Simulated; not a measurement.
# GaB2As3: from a guess to a relaxed structure, part 2 of 3

The task: take a trial cell of GaB2As3 to zero force and stress.

DFT PBE, scalar-relativistic, plane waves, PAW.

### 3 Rough relaxation on the coarse mesh

File input.yaml:

```yaml
crystal:
  lattice:
    - [4.88470308, 0.0, 0.0]
    - [-2.44235154, 4.23027695, 0.0]
    - [0.0, 0.0, 4.99715554]
  atoms:
    - { symbol: Ga, position: [0.0, 0.0, 0.10349261] }
    - { symbol: B, position: [0.33333333, 0.66666667, 0.44240174] }
    - { symbol: B, position: [0.66666667, 0.33333333, 0.44240174] }
    - { symbol: As, position: [0.33333333, 0.66666667, 0.87255919] }
    - { symbol: As, position: [0.66666667, 0.33333333, 0.87255919] }
    - { symbol: As, position: [0.0, 0.0, 0.61118725] }
basis:
  ecutwfc: 420
kpoints:
  mp_grid: { grid: [6, 6, 4] }
hamiltonian:
  xc: pbe
scf:
  occupations: { method: gaussian, width: 0.1 }
  lower_state_search: "off"
output:
  forces: true
  stress: true
  eigenvalues: true
relax:
  adjacent_minimum: "off"
  f_tol: 0.04
  max_steps: 70
  cell: { stress_tol: 0.4 }
```

Command:

```console
dft run input.yaml --threads 1 --pin off --max-ram 2560MiB --backend cpu --events-out ev --progress --plain --runs-dir out
```

The program printed:

```text
Warning: RAYON_NUM_THREADS=1 ignored (pool sized by the plan → 1); use --threads N
Engine: dft, aarch64-unknown-linux-gnu
Pseudopotentials: kind: paw
Pseudopotential: Ga, paw, valence charge 13, recommended cutoff 420 eV (normal), Ga.paw
Pseudopotential: B, paw, valence charge 3, recommended cutoff 420 eV (normal), B.paw
Pseudopotential: As, paw, valence charge 15, recommended cutoff 420 eV (normal), As.paw
Functional definition: PBE
  parameter kappa = 0.804
  parameter beta = 0.06672455060314922
  exchange = pbe_x(kappa = kappa, mu = beta*pi^2/3)
  correlation = pbe_c(beta = beta)
Crystal: 6 atoms, lattice volume = 103.259 Å³
Basis set: ecut = 420 eV, 2051 PW (Γ), exchange–correlation on 72×72×72 points (8 copies of the dense FFT grid, shifted against one another)
Bands: 39, of which v1, the nominal top of the filled ones, is band 32 counted from 1 (31 counted from 0)
Symmetry: 12 space group operations
Space group: P6mm (ITA 183), of the structure as read, at distance tolerance 4.7e-5 Å
k-points: 21 of 144 (time reversal used)
Non-local potential: Ga, projectors of the file, l = 0: 2, l = 1: 2, l = 2: 3, l = 3: 1
Non-local potential: B, projectors of the file, l = 0: 2, l = 1: 2, l = 2: 1
Non-local potential: As, projectors of the file, l = 0: 2, l = 1: 2, l = 2: 3, l = 3: 1
PAW form: soft (Blöchl's): semilocal exchange-correlation on the pseudo side does not see the compensation charge
PAW one-centre angular grid: Ga, 590 points (default); XC on 64 Gauss nodes
PAW one-centre angular grid: B, 110 points (default); XC on 64 Gauss nodes
PAW one-centre angular grid: As, 590 points (default); XC on 64 Gauss nodes
Initial density: superposition of atomic densities (neutral atoms: chi_scale 0, normalization atom), corrected by the library's trained network
Initial wavefunctions: pseudopotential atomic-orbital guess
Functional: x = pbe(κ = 0.804, μ = 0.2195149727645171), c = pbe(β = 0.06672455060314922)
SCF iter   1: F=—  HF=-18655.655006 eV  |F-HF|=—  |Δ(HF+E_count)|=         —  Δρ=4.44e-3  dr2=2.85e-2  ethr=1.77e-3  ⟨swp⟩=5.9  Hψ=3112  notcnv=0
preconditioner: auto → Kerker (q_TF=auto, 2.519 Å⁻¹)  [metal: Δε(μ)=0.019 eV  Ē_g=10.580 eV  σ=0.100 eV  W_gap=0.11  n_scr=22 (ndim 8)  ℏωp=21.3 eV  f_vac=0.000  D(μ)=2.97/eV (n_scr^D=20)]
SCF iter   2: F=—  HF=-18655.650646 eV  |F-HF|=—  |Δ(HF+E_count)|=   4.36e-3  Δρ=2.63e-3  dr2=1.12e-2  ethr=4.45e-5  ⟨swp⟩=1.0  Hψ=987  notcnv=0
SCF iter   3: F=—  HF=-18655.648501 eV  |F-HF|=—  |Δ(HF+E_count)|=   2.14e-3  Δρ=3.93e-4  dr2=2.24e-4  ethr=1.76e-5  ⟨swp⟩=2.0  Hψ=1004  notcnv=0
SCF iter   4: F=—  HF=-18655.648405 eV  |F-HF|=—  |Δ(HF+E_count)|=   9.64e-5  Δρ=2.19e-4  dr2=7.30e-5  ethr=3.50e-7  ⟨swp⟩=2.0  Hψ=1466  notcnv=0
SCF iter   5: F=—  HF=-18655.648405 eV  |F-HF|=—  |Δ(HF+E_count)|=   2.72e-7  Δρ=8.72e-5  dr2=1.45e-5  ethr=1.14e-7  ⟨swp⟩=2.0  Hψ=967  notcnv=0
SCF iter   6: F=—  HF=-18655.648405 eV  |F-HF|=—  |Δ(HF+E_count)|=   5.46e-8  Δρ=4.62e-5  dr2=2.13e-6  ethr=2.27e-8  ⟨swp⟩=2.0  Hψ=1362  notcnv=0
SCF iter   7: F=—  HF=-18655.648402 eV  |F-HF|=—  |Δ(HF+E_count)|=   2.37e-6  Δρ=1.39e-5  dr2=3.19e-7  ethr=3.33e-9  ⟨swp⟩=2.0  Hψ=1340  notcnv=0
SCF iter   8: F=-18655.648402 eV  HF=-18655.648402 eV  |F-HF|=8.72e-9  |Δ(HF+E_count)|=   2.73e-8  Δρ=3.73e-6  dr2=2.54e-8  ethr=1.56e-10  ⟨swp⟩=7.1  Hψ=3098  notcnv=0
SCF 1 converged in 8 iterations: F = -18655.648402 eV  dr2 = 2.54e-8
relax step   1: F+E_penalty+E_count = -18655.64840216 eV  Δ(F+E_penalty+E_count) = +0.000e0 eV  max|allowed force component| = 1.751e0 eV/Å  Δτ_max = 0.0000 Å  P = -3.804 GPa  Ω = 103.259 Å³  (8 SCF iters, dr2 threshold 1.00e-7 eV, accepted)
Crystal: 6 atoms, lattice volume = 95.060 Å³
Basis set: ecut = 420 eV, 1883 PW (Γ), exchange–correlation on 72×72×72 points (8 copies of the dense FFT grid, shifted against one another)
Initial density: handed on by an earlier stage of this run
Initial wavefunctions: those handed on with the density
iter 1 solved again at ethr=9.26e-5 eV; its pass at ethr=3.10e-3 eV (dr2=5.93e-2 eV) is discarded
SCF iter   1: F=—  HF=-18656.264330 eV  |F-HF|=—  |Δ(HF+E_count)|=         —  Δρ=9.56e-3  dr2=5.89e-2  ethr=9.26e-5  ⟨swp⟩=1.0  Hψ=3951  notcnv=0
preconditioner: auto → Resta (q_TF=auto, 2.554 Å⁻¹)  ε∞=5.0  [insulator: Δε(μ)=0.105 eV  Ē_g=11.059 eV  σ=0.100 eV  W_gap=0.52  n_scr=22 (ndim 8)  ℏωp=22.2 eV  f_vac=0.000  D(μ)=2.59/eV (n_scr^D=20)  ε∞_Penn≈5.0]
SCF iter   2: F=—  HF=-18656.258158 eV  |F-HF|=—  |Δ(HF+E_count)|=   6.17e-3  Δρ=5.31e-3  dr2=1.52e-2  ethr=9.20e-5  ⟨swp⟩=1.3  Hψ=826  notcnv=0
SCF iter   3: F=—  HF=-18656.257964 eV  |F-HF|=—  |Δ(HF+E_count)|=   1.94e-4  Δρ=1.16e-3  dr2=1.58e-3  ethr=2.37e-5  ⟨swp⟩=2.6  Hψ=1505  notcnv=0
SCF iter   4: F=—  HF=-18656.257760 eV  |F-HF|=—  |Δ(HF+E_count)|=   2.04e-4  Δρ=2.88e-4  dr2=7.80e-5  ethr=2.46e-6  ⟨swp⟩=2.0  Hψ=1496  notcnv=0
SCF iter   5: F=—  HF=-18656.257761 eV  |F-HF|=—  |Δ(HF+E_count)|=   1.36e-6  Δρ=1.15e-4  dr2=1.22e-5  ethr=1.22e-7  ⟨swp⟩=2.0  Hψ=1497  notcnv=0
SCF iter   6: F=—  HF=-18656.257762 eV  |F-HF|=—  |Δ(HF+E_count)|=   8.25e-7  Δρ=4.54e-5  dr2=1.43e-6  ethr=1.91e-8  ⟨swp⟩=2.0  Hψ=1209  notcnv=0
SCF iter   7: F=-18656.257762 eV  HF=-18656.257762 eV  |F-HF|=2.52e-8  |Δ(HF+E_count)|=   5.64e-7  Δρ=1.53e-5  dr2=2.18e-7  ethr=9.37e-10  ⟨swp⟩=5.6  Hψ=3572  notcnv=0
SCF 2 converged in 7 iterations: F = -18656.257762 eV  dr2 = 2.18e-7
relax step   2: F+E_penalty+E_count = -18656.25776162 eV  Δ(F+E_penalty+E_count) = -6.094e-1 eV  max|allowed force component| = 1.900e0 eV/Å  Δτ_max = 0.1945 Å  P = +0.125 GPa  Ω = 95.060 Å³  energy of the carried Pulay correction = +3.053e-3 eV  (7 SCF iters, dr2 threshold 6.00e-7 eV, accepted)
Crystal: 6 atoms, lattice volume = 95.024 Å³
Basis set: ecut = 420 eV, 1871 PW (Γ), exchange–correlation on 72×72×72 points (8 copies of the dense FFT grid, shifted against one another)
iter 1 solved again at ethr=1.16e-4 eV; its pass at ethr=3.10e-3 eV (dr2=7.42e-2 eV) is discarded
SCF iter   1: F=—  HF=-18656.827905 eV  |F-HF|=—  |Δ(HF+E_count)|=         —  Δρ=1.09e-2  dr2=7.46e-2  ethr=1.16e-4  ⟨swp⟩=1.0  Hψ=4208  notcnv=0
preconditioner: auto → Kerker (q_TF=auto, 2.554 Å⁻¹)  [metal: Δε(μ)=0.079 eV  Ē_g=11.194 eV  σ=0.100 eV  W_gap=0.41  n_scr=22 (ndim 8)  ℏωp=22.2 eV  f_vac=0.000  D(μ)=2.35/eV (n_scr^D=20)]
SCF iter   2: F=—  HF=-18656.818428 eV  |F-HF|=—  |Δ(HF+E_count)|=   9.48e-3  Δρ=6.15e-3  dr2=2.42e-2  ethr=1.16e-4  ⟨swp⟩=1.7  Hψ=840  notcnv=0
SCF iter   3: F=—  HF=-18656.815143 eV  |F-HF|=—  |Δ(HF+E_count)|=   3.28e-3  Δρ=8.91e-4  dr2=9.47e-4  ethr=3.77e-5  ⟨swp⟩=2.0  Hψ=1352  notcnv=0
SCF iter   4: F=—  HF=-18656.814921 eV  |F-HF|=—  |Δ(HF+E_count)|=   2.22e-4  Δρ=4.76e-4  dr2=2.26e-4  ethr=1.48e-6  ⟨swp⟩=2.0  Hψ=1490  notcnv=0
SCF iter   5: F=—  HF=-18656.814860 eV  |F-HF|=—  |Δ(HF+E_count)|=   6.13e-5  Δρ=1.71e-4  dr2=4.76e-5  ethr=3.54e-7  ⟨swp⟩=2.8  Hψ=1510  notcnv=0
SCF iter   6: F=—  HF=-18656.814862 eV  |F-HF|=—  |Δ(HF+E_count)|=   2.58e-6  Δρ=8.60e-5  dr2=1.08e-5  ethr=7.43e-8  ⟨swp⟩=2.0  Hψ=1498  notcnv=0
SCF iter   7: F=—  HF=-18656.814858 eV  |F-HF|=—  |Δ(HF+E_count)|=   4.45e-6  Δρ=3.31e-5  dr2=1.92e-6  ethr=1.69e-8  ⟨swp⟩=2.0  Hψ=1498  notcnv=0
SCF iter   8: F=-18656.814858 eV  HF=-18656.814858 eV  |F-HF|=3.06e-8  |Δ(HF+E_count)|=   7.26e-8  Δρ=8.44e-6  dr2=9.32e-8  ethr=9.37e-10  ⟨swp⟩=6.7  Hψ=3540  notcnv=0
SCF 3 converged in 8 iterations: F = -18656.814858 eV  dr2 = 9.32e-8
relax step   3: F+E_penalty+E_count = -18656.81485774 eV  Δ(F+E_penalty+E_count) = -5.571e-1 eV  max|allowed force component| = 1.150e0 eV/Å  Δτ_max = 0.1946 Å  P = -0.009 GPa  Ω = 95.024 Å³  energy of the carried Pulay correction = +3.067e-3 eV  (8 SCF iters, dr2 threshold 6.00e-7 eV, accepted)
[... from here on, the SCF cycles and remarks between the steps are left out ...]
relax step   4: F+E_penalty+E_count = -18657.18673361 eV  Δ(F+E_penalty+E_count) = -3.719e-1 eV  max|allowed force component| = 4.158e-1 eV/Å  Δτ_max = 0.1941 Å  P = +1.024 GPa  Ω = 94.379 Å³  energy of the carried Pulay correction = +3.318e-3 eV  (8 SCF iters, dr2 threshold 6.00e-7 eV, accepted)
relax step   5: F+E_penalty+E_count = -18657.29621447 eV  Δ(F+E_penalty+E_count) = -1.095e-1 eV  max|allowed force component| = 5.022e-1 eV/Å  Δτ_max = 0.0773 Å  P = -0.304 GPa  Ω = 97.855 Å³  energy of the carried Pulay correction = +1.985e-3 eV  (8 SCF iters, dr2 threshold 6.00e-7 eV, accepted)
relax step   6: F+E_penalty+E_count = -18657.34495818 eV  Δ(F+E_penalty+E_count) = -4.874e-2 eV  max|allowed force component| = 5.452e-1 eV/Å  Δτ_max = 0.1136 Å  P = +1.285 GPa  Ω = 100.103 Å³  energy of the carried Pulay correction = +1.146e-3 eV  (7 SCF iters, dr2 threshold 6.00e-7 eV, accepted)
relax step   7: F+E_penalty+E_count = -18657.37820264 eV  Δ(F+E_penalty+E_count) = -3.324e-2 eV  max|allowed force component| = 1.805e-1 eV/Å  Δτ_max = 0.0379 Å  P = -0.160 GPa  Ω = 100.518 Å³  energy of the carried Pulay correction = +9.935e-4 eV  (6 SCF iters, dr2 threshold 6.00e-7 eV, accepted)
relax step   8: F+E_penalty+E_count = -18657.38502960 eV  Δ(F+E_penalty+E_count) = -6.827e-3 eV  max|allowed force component| = 1.337e-1 eV/Å  Δτ_max = 0.0418 Å  P = -0.348 GPa  Ω = 101.719 Å³  energy of the carried Pulay correction = +5.551e-4 eV  (6 SCF iters, dr2 threshold 6.00e-7 eV, accepted)
relax step   9: F+E_penalty+E_count = -18657.38651477 eV  Δ(F+E_penalty+E_count) = -1.485e-3 eV  max|allowed force component| = 7.116e-2 eV/Å  Δτ_max = 0.0180 Å  P = +0.101 GPa  Ω = 101.020 Å³  energy of the carried Pulay correction = +8.094e-4 eV  (5 SCF iters, dr2 threshold 6.00e-7 eV, accepted)
relax step  10: F+E_penalty+E_count = -18657.38692655 eV  Δ(F+E_penalty+E_count) = -4.118e-4 eV  max|allowed force component| = 9.502e-3 eV/Å  Δτ_max = 0.0061 Å  P = -0.004 GPa  Ω = 101.062 Å³  energy of the carried Pulay correction = +7.940e-4 eV  (5 SCF iters, dr2 threshold 3.16e-7 eV, accepted)
relax step  11: F+E_penalty+E_count = -18657.40095545 eV  Δ(F+E_penalty+E_count) = -1.403e-2 eV  max|allowed force component| = 9.534e-3 eV/Å  Δτ_max = 0.0000 Å  P = +0.189 GPa  Ω = 101.062 Å³  stress off target by 5.48e-1 GPa  SCF on the basis re-selected at this cell (its energy is not comparable with the rows above)  (6 SCF iters)
relax step  12: F+E_penalty+E_count = -18657.40255392 eV  Δ(F+E_penalty+E_count) = -1.598e-3 eV  max|allowed force component| = 5.677e-3 eV/Å  Δτ_max = 0.0098 Å  P = -0.017 GPa  Ω = 101.714 Å³  energy of the carried Pulay correction = -2.498e-4 eV  (5 SCF iters, dr2 threshold 6.00e-7 eV, accepted)
iter 1 solved again at ethr=1.71e-7 eV; its pass at ethr=3.10e-3 eV (dr2=1.09e-4 eV) is discarded
SCF iter   1: F=—  HF=-18657.402625 eV  |F-HF|=—  |Δ(HF+E_count)|=         —  Δρ=1.50e-4  dr2=5.59e-7  ethr=1.71e-7  ⟨swp⟩=2.5  Hψ=4781  notcnv=0
preconditioner: auto → Resta (q_TF=auto, 2.526 Å⁻¹)  ε∞=4.7  [insulator: Δε(μ)=0.134 eV  Ē_g=11.182 eV  σ=0.100 eV  W_gap=0.63  n_scr=22 (ndim 8)  ℏωp=21.5 eV  f_vac=0.002  D(μ)=2.55/eV (n_scr^D=20)  ε∞_Penn≈4.7]
SCF iter   2: F=—  HF=-18657.402773 eV  |F-HF|=—  |Δ(HF+E_count)|=   1.48e-4  Δρ=7.62e-5  dr2=1.65e-7  ethr=8.73e-10  ⟨swp⟩=2.1  Hψ=1204  notcnv=0
SCF iter   3: F=—  HF=-18657.402830 eV  |F-HF|=—  |Δ(HF+E_count)|=   5.70e-5  Δρ=7.05e-6  dr2=1.59e-8  ethr=2.58e-10  ⟨swp⟩=2.0  Hψ=1183  notcnv=0
SCF iter   4: F=-18657.402830 eV  HF=-18657.402830 eV  |F-HF|=9.36e-9  |Δ(HF+E_count)|=   3.05e-7  Δρ=1.33e-6  dr2=8.92e-10  ethr=6.00e-12  ⟨swp⟩=5.2  Hψ=3015  notcnv=0
SCF 13 converged in 4 iterations: F = -18657.402830 eV  dr2 = 8.92e-10
relax step  13: F+E_penalty+E_count = -18657.40282987 eV  Δ(F+E_penalty+E_count) = -2.759e-4 eV  max|allowed force component| = 5.714e-3 eV/Å  Δτ_max = 0.0000 Å  P = -0.014 GPa  Ω = 101.714 Å³  stress off target by 8.57e-2 GPa  SCF on the basis re-selected at this cell (its energy is not comparable with the rows above)  (4 SCF iters)
basis re-selected at this cell: Δ(F+E_penalty+E_count) = -2.759e-4 eV, ΔP = +0.003 GPa vs the last step (what re-selecting the basis moved, of the pressure what is left beyond the Pulay correction that the steps carried, after the strain that the cell walked since its last selection, with what the two solves' SCF thresholds leave and, on support functions, any second-order correction that the steps lacked; it is no measure of the basis error at this ecutwfc). This SCF's stress stands 8.57e-2 GPa from its target on what of the cell is left free (relax.cell.stress_tol is 4.00e-1 GPa) and its largest allowed force component is 5.71e-3 eV/Å (relax.f_tol is 4.00e-2 eV/Å): within both
SCF converged after 4 iterations
Free energy (F): -18657.402830 eV
Harris-Foulkes:  -18657.402830 eV  (|F-HF|=9.36e-9)
Internal energy: -18657.390079 eV  (E = F + TS)
E sigma→0 (E₀):  -18657.396455 eV
Entropy (-TS):   -0.012750 eV (-2.125 meV/atom)
Fermi energy:    9.615015 eV
--- Per-component energies (eV) ---
  E_band       = -746.312322
  E_kinetic    = 502.348188
  E_local      = -7728.976544  (includes V_loc(G=0)·N_el)
  E_nonlocal   = -1561.672659
  E_hartree    = 4061.101767
  E_xc         = -366.467653
  E_vxc        = -365.918197  (∫ρ·V_xc dr)
  E_paw        = -7647.586985  (= ΣΔE_a)
  E_vpaw       = 285.704432  (= ΣTr[D̂ρ^β])
  E_aug_tail   = -0.000105  (compensation charges beyond the density's cutoff)
  E_ewald      = -5916.136088
  E_smearing   = -0.012750  (= −TS)
  E_closure    = 0.000000  (closes the sum)
  Σ components = -18657.402830   (vs F -18657.402830, Δ=0.00e0)
--- Forces (eV/Å), atoms counted from 1 ---
  atom   1  Ga     0.00000000     0.00000000     0.00551463
  atom   2  B      0.00000000    -0.00000000     0.00355469
  atom   3  B      0.00000000     0.00000000     0.00355469
  atom   4  As    -0.00000000     0.00000000    -0.00345621
  atom   5  As     0.00000000    -0.00000000    -0.00345621
  atom   6  As    -0.00000000     0.00000000    -0.00571493
  max |Σ_I F_I| component: 3.34e-6 eV/Å
--- Stress (GPa, compression-positive) ---
       -0.064153      -0.000000      -0.000000
       -0.000000      -0.064153      -0.000000
       -0.000000      -0.000000       0.085727
  P = ⅓ Tr σ = -0.0142 GPa (-0.142 kbar)
--- Band table (eV; the first three rows and the last of 21) ---
  k-point 0: bands = ["-26.3690", "-26.3690", "-26.3259", "-26.3259", "-26.2667", "-26.2667", "-26.2642", "-26.2368", "-26.2368", "-26.2223", "-26.2223", "-26.2064", "-26.1586", "-26.1586", "-26.1409", "-5.4044", "-5.3664", "-5.3664", "-5.2889", "-5.2889", "-5.0314", "-1.4895", "1.4094", "1.9539", "5.3051", "5.3051", "6.2789", "6.6111", "6.6111", "7.3942", "8.5120", "8.7636", "9.1186", "9.1186", "9.1839", "9.1839", "10.2194", "13.8080", "14.5043"]
  k-point 1: bands = ["-26.3691", "-26.3691", "-26.3259", "-26.3259", "-26.2667", "-26.2667", "-26.2642", "-26.2368", "-26.2368", "-26.2223", "-26.2223", "-26.2064", "-26.1586", "-26.1586", "-26.1409", "-5.4257", "-5.3664", "-5.3664", "-5.2892", "-5.2892", "-4.9115", "-1.9109", "1.4222", "2.6753", "5.3461", "5.3461", "6.1735", "6.8137", "6.8137", "7.1548", "7.2770", "8.6951", "8.6951", "8.9509", "8.9509", "10.3680", "10.7320", "12.5629", "15.4214"]
  k-point 2: bands = ["-26.3691", "-26.3691", "-26.3259", "-26.3259", "-26.2667", "-26.2667", "-26.2642", "-26.2368", "-26.2368", "-26.2223", "-26.2223", "-26.2064", "-26.1586", "-26.1586", "-26.1409", "-5.4403", "-5.3663", "-5.3663", "-5.2896", "-5.2896", "-4.7817", "-2.2784", "1.4351", "3.5577", "5.3893", "5.3893", "5.4197", "6.9588", "7.1434", "7.1434", "7.4819", "8.1274", "8.1274", "8.7903", "8.7903", "10.1153", "11.2593", "13.0741", "16.0798"]
  k-point 20: bands = ["-26.4029", "-26.3551", "-26.3551", "-26.2911", "-26.2703", "-26.2519", "-26.2519", "-26.2332", "-26.2273", "-26.2273", "-26.2220", "-26.2220", "-26.1587", "-26.1587", "-26.1407", "-5.3807", "-5.3807", "-5.3257", "-5.3081", "-5.3081", "-2.4760", "-2.4760", "-1.2983", "1.2746", "2.3985", "2.3985", "7.2441", "7.2441", "7.6089", "8.9475", "9.3678", "9.3678", "10.7132", "10.7132", "11.5127", "12.2867", "12.2867", "12.6706", "14.2055"]
--- Relaxed structure (11 steps of the walk, 11 accepted, 2 SCFs on fresh bases) ---
  F+E_penalty+E_count = -18657.40282987 eV   max|allowed force component| = 5.714e-3 eV/Å   (the final SCF, on the basis selected at the relaxed cell)
  cell:  # Å, volume = 101.7141 Å³
    - [4.513026874733624, 7.436138569431367e-34, 1.017422143092327e-16]
    - [-2.256513437366812, 3.908395921481211, -5.087110715461637e-17]
    - [1.0408445753909943e-16, -5.470438490407482e-33, 5.76653300556879]
  atoms:
    - { symbol: Ga, position: [-1.2770273542340898e-17, -1.294998126783136e-33, 0.042163898877641465] }
    - { symbol: B, position: [0.33333333333333337, 0.6666666666666666, 0.5259781996557066] }
    - { symbol: B, position: [0.6666666666666666, 0.3333333333333333, 0.5259781996557066] }
    - { symbol: As, position: [0.3333333333333333, 0.6666666666666666, 0.889911190608225] }
    - { symbol: As, position: [0.6666666666666666, 0.3333333333333333, 0.889911190608225] }
    - { symbol: As, position: [-2.926172165828223e-17, 1.2393536760229193e-34, 0.4706590405944956] }
```

Wall time 1.8 min (1 thread of Arm Neoverse V2, shared host); peak memory 0.37 GiB.

Step by step:

```csv
step,E - E(step 1) (eV/cell),largest force component (eV/Å),pressure (GPa),volume (Å³)
1,0.0000,1.7513,-3.80,103.26
2,-0.6094,1.9001,0.13,95.06
3,-1.1665,1.1498,-0.01,95.02
4,-1.5383,0.4158,1.02,94.38
5,-1.6478,0.5022,-0.30,97.85
6,-1.6966,0.5452,1.29,100.10
7,-1.7298,0.1805,-0.16,100.52
8,-1.7366,0.1337,-0.35,101.72
9,-1.7381,0.0712,0.10,101.02
10,-1.7385,0.0095,0.00,101.06
11,-1.7526,0.0095,0.19,101.06
12,-1.7542,0.0057,-0.02,101.71
13,-1.7544,0.0057,-0.01,101.71
```

Step 1 is the start. Steps 11, 13 each repeat the geometry before them on a plane-wave basis chosen anew, so the energy can jump there without any move.

|  | before | after | change |
| --- | --- | --- | --- |
| a (Å) | 4.885 | 4.513 | -7.6 % |
| b (Å) | 4.885 | 4.513 | -7.6 % |
| c (Å) | 4.997 | 5.767 | +15.4 % |
| volume (Å³/atom) | 17.21 | 16.95 | -1.5 % |
| shortest distance (Å) | 2.150 | 2.099 | -2.4 % |
| space group (0.01 Å) | P6mm | P6mm | same |

Forces and stress were held to the start's 12 operations: a distortion of lower symmetry was not tested.

(Continued in part 3 of 3.)
